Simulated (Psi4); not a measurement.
# HfH4O4 (SMILES O[Hf](O)(O)O) at MP2/def2-SVP (core potential)

What is the vertical singlet–triplet gap of HfH4O4 at MP2/def2-SVP (core potential)? The job is set up through a Python script.

The calculation is run with Psi4 1.11.

10 further runs of the same task are left out: 8 that didn't finish, 2 set aside as unsound or not needed.

## (1) The system as given

HfH4O4 has 9 atoms, charge 0, and is taken as a singlet. SMILES: `O[Hf](O)(O)O`. The coordinates come from a PBE0-D4/def2-TZVP relaxation. This is one conformer, not always the lowest.

Bond lengths: O1–Hf2 1.935 Å, Hf2–O3 1.935 Å, Hf2–O4 1.935 Å, Hf2–O5 1.935 Å, O1–H6 0.951 Å, O3–H7 0.951 Å, O4–H8 0.951 Å, O5–H9 0.951 Å. Angles: O1–Hf2–O3 109.7°, O1–Hf2–O4 109.3°, O1–Hf2–O5 109.3°, O3–Hf2–O4 109.3°, O3–Hf2–O5 109.3°, O4–Hf2–O5 109.7°, Hf2–O1–H6 155.7°, Hf2–O3–H7 155.6°, Hf2–O4–H8 155.7°, Hf2–O5–H9 155.6°.

## (2) The energy at MP2/def2-SVP (core potential)

The input, run.py:

```python
import psi4

psi4.set_memory('2200 MB')
psi4.set_num_threads(1)
psi4.core.set_output_file('run.log', False)

geom = psi4.geometry("""
0 1
O     -0.465480     0.093230     1.875660
Hf    -0.000030    -0.000030    -0.000040
O      1.882280     0.386640    -0.225910
O     -0.373310    -1.778130    -0.665360
O     -1.043620     1.298150    -0.984570
H     -0.650000    -0.255480     2.740830
H      2.637200     0.928630    -0.427210
H     -0.213580    -2.562040    -1.179310
H     -1.773460     1.889040    -1.134080
units angstrom
symmetry c1
no_reorient
no_com
""")

options = {'reference': 'rhf', 'puream': True, 'e_convergence': 1e-09, 'd_convergence': 1e-08, 'scf_type': 'pk', 'num_frozen_docc': 4, 'mp2_type': 'conv'}
psi4.set_options(options)

energy_value, wavefunction = psi4.energy("mp2/def2-SVP", return_wfn=True)
print(f'total energy {energy_value:.8f} hartree = {energy_value * 27.211386:.5f} eV')
```

Run with:

```bash
$ python run.py
```

run.log, cut to the lines that bear on the results:

```text
[...]
    !!!  WARNING: ECP capability is in beta. Please check occupations closely.  !!!
[...]
  Running in c1 symmetry.
[...]
  Nuclear repulsion =  209.799067165446104
[...]
  Multiplicity = 1
[...]
  Nalpha       = 24
  Nbeta        = 24
[...]
    Number of basis functions: 108
[...]
   @RHF iter   1:  -348.91212328776163   -1.70471e+00   8.87884e-03 ADIIS/DIIS
[...]
   @RHF iter  11:  -349.28283354489645   -1.31877e-11   5.60747e-09 DIIS
[...]
    Orbital Energies [Eh]
    ---------------------
    Doubly Occupied:
       1A    -20.521006     2A    -20.520940     3A    -20.520937
       4A    -20.520934     5A     -2.910150     6A     -1.604762
       7A     -1.604759     8A     -1.604456     9A     -1.265939
      10A     -1.239599    11A     -1.239094    12A     -1.239089
      13A     -0.679092    14A     -0.659371    15A     -0.659366
      16A     -0.659181    17A     -0.519355    18A     -0.517003
      19A     -0.492073    20A     -0.492067    21A     -0.490622
      22A     -0.473786    23A     -0.468854    24A     -0.468851
[...]
  @RHF Final Energy:  -349.28283354489645
   => Energetics <=
    Nuclear Repulsion Energy =            209.7990671654461039
    One-Electron Energy =                -915.4212322915695950
    Two-Electron Energy =                 356.3393315812270430
    Total Energy =                       -349.2828335448964481
[...]
 Multipole Moments:
 ------------------------------------------------------------------------------------
     Multipole            Electronic (a.u.)      Nuclear  (a.u.)        Total (a.u.)
 ------------------------------------------------------------------------------------
 L = 1.  Multiply by 2.5417464519 to convert [e a0] to [Debye]
 Dipole X            :          0.0025801           -0.0023433            0.0002368
 Dipole Y            :          0.0022385           -0.0020598            0.0001787
 Dipole Z            :          0.0035473           -0.0031936            0.0003537
 Magnitude           :                                                    0.0004616
[...]
	SCS-MP2 Total Energy (a.u.)        :  -350.22186060347673
	SOS-MP2 Total Energy (a.u.)        :  -350.13047557142426
	SCSN-MP2 Total Energy (a.u.)       :  -349.76534651413340
[...]
	SOS-PI-MP2 Total Energy (a.u.)     :  -350.27174924251221
[...]
	MP2 Total Energy (a.u.)            :  -350.26335699649366
[...]
```

The script printed:

```text
total energy -350.26335700 hartree = -9531.15141 eV
```

Wall time 7.2 s (1 thread of Intel Xeon 6975P-C (Granite Rapids), shared host); peak memory 0.78 GiB.

## (3) The triplet at the same level

The input, calc.py:

```python
import psi4

psi4.set_memory(2200000000)
psi4.set_num_threads(1)
psi4.core.set_output_file('h4hfo4.out', False)

mol = psi4.geometry("""
0 3
O     -0.87962972     0.17617917     3.54448370
Hf    -0.00005669    -0.00005669    -0.00007559
O      3.55699369     0.73064371    -0.42690803
O     -0.70545366    -3.36017871    -1.25734817
O     -1.97215598     2.45314797    -1.86056765
H     -1.22832198    -0.48278723     5.17941805
H      4.98358574     1.75485637    -0.80730990
H     -0.40360771    -4.84155392    -2.22857292
H     -3.35135369     3.56976824    -2.14310060
units bohr
symmetry c1
no_reorient
no_com
""")

psi4.set_options({
    'basis': 'def2-SVP',
    'reference': 'uhf',
    'puream': True,
    'e_convergence': 1e-09,
    'd_convergence': 1e-08,
    'scf_type': 'pk',
    'num_frozen_docc': 4,
    'mp2_type': 'conv',
    'maxiter': 100,
})

result = psi4.energy('mp2')
print(f'total energy {result:.8f} hartree = {result * 27.211386:.5f} eV')
```

Run with:

```bash
$ python calc.py
```

h4hfo4.out, cut to the lines that bear on the results:

```text
[...]
  Running in c1 symmetry.
[...]
  Nuclear repulsion =  209.799067305455594
[...]
  Multiplicity = 3
[...]
  Nalpha       = 25
  Nbeta        = 23
[...]
    Number of basis functions: 108
[...]
   @UHF iter   1:  -348.64936404114570   -1.50025e+00   7.64841e-03 ADIIS/DIIS
[...]
   @UHF iter  39:  -349.03020826797990   -1.30740e-11   5.16049e-09 DIIS
[...]
   @S^2 Observed:                2.005206223E+00
[...]
    Orbital Energies [Eh]
    ---------------------
    Alpha Occupied:
       1A    -20.754354     2A    -20.555283     3A    -20.549263
       4A    -20.546921     5A     -2.967156     6A     -1.687285
       7A     -1.657002     8A     -1.655239     9A     -1.492294
      10A     -1.287243    11A     -1.270189    12A     -1.265430
      13A     -0.863279    14A     -0.803399    15A     -0.717224
      16A     -0.702445    17A     -0.688514    18A     -0.681641
      19A     -0.539982    20A     -0.533625    21A     -0.518941
      22A     -0.508300    23A     -0.504988    24A     -0.493354
      25A     -0.122983
    Alpha Virtual:
[...]
  @UHF Final Energy:  -349.03020826797990
   => Energetics <=
    Nuclear Repulsion Energy =            209.7990673054555941
    One-Electron Energy =                -912.1942428292054501
    Two-Electron Energy =                 353.3649672557700114
    Total Energy =                       -349.0302082679799014
  UHF NO Occupations:
  HONO-2 :   23  A 1.9981719
  HONO-1 :   24  A 1.0000000
[...]
 Multipole Moments:
 ------------------------------------------------------------------------------------
     Multipole            Electronic (a.u.)      Nuclear  (a.u.)        Total (a.u.)
 ------------------------------------------------------------------------------------
 L = 1.  Multiply by 2.5417464519 to convert [e a0] to [Debye]
 Dipole X            :          0.2934474           -0.0023433            0.2911041
 Dipole Y            :          0.3534629           -0.0020597            0.3514032
 Dipole Z            :         -0.8257093           -0.0031937           -0.8289029
 Magnitude           :                                                    0.9462060
[...]
	SCS-MP2 Total Energy (a.u.)        :  -349.93103323656499
	SOS-MP2 Total Energy (a.u.)        :  -349.84278002992426
	SCSN-MP2 Total Energy (a.u.)       :  -349.49618519904317
[...]
	SOS-PI-MP2 Total Energy (a.u.)     :  -349.97820865691500
[...]
	MP2 Total Energy (a.u.)            :  -349.97211102285581
[...]
```

On the terminal:

```text
total energy -349.97211102 hartree = -9523.22620 eV
```

Run time: 13 s. Hardware: 1 thread of Intel Xeon 6975P-C (Granite Rapids), shared host; peak memory 0.78 GiB.

## (4) Outcome

At MP2/def2-SVP (core potential), 4 core orbitals frozen:

| quantity | value |
| --- | --- |
| singlet: total energy | -350.26336 Eh |
| singlet: HOMO energy (Hartree–Fock orbitals) | -12.76 eV |
| singlet: LUMO energy (Hartree–Fock orbitals) | 2.47 eV |
| singlet: HOMO–LUMO gap (Hartree–Fock orbitals) | 15.23 eV |
| singlet: correlation energy (4 core orbitals frozen) | -980.5 mEh |
| triplet: total energy | -349.97211 Eh |
| triplet: HOMO energy (Hartree–Fock orbitals) (highest over α and β) | -3.35 eV |
| triplet: LUMO energy (Hartree–Fock orbitals) (lowest over α and β) | -1.53 eV |
| triplet: correlation energy (4 core orbitals frozen) | -941.9 mEh |
| triplet: ⟨S²⟩ of the reference determinant | 2.005 |
| vertical energy of the triplet above the singlet | 7.925 eV |

In words: At this shape the triplet lies 7.93 eV (183 kcal/mol) above the singlet.
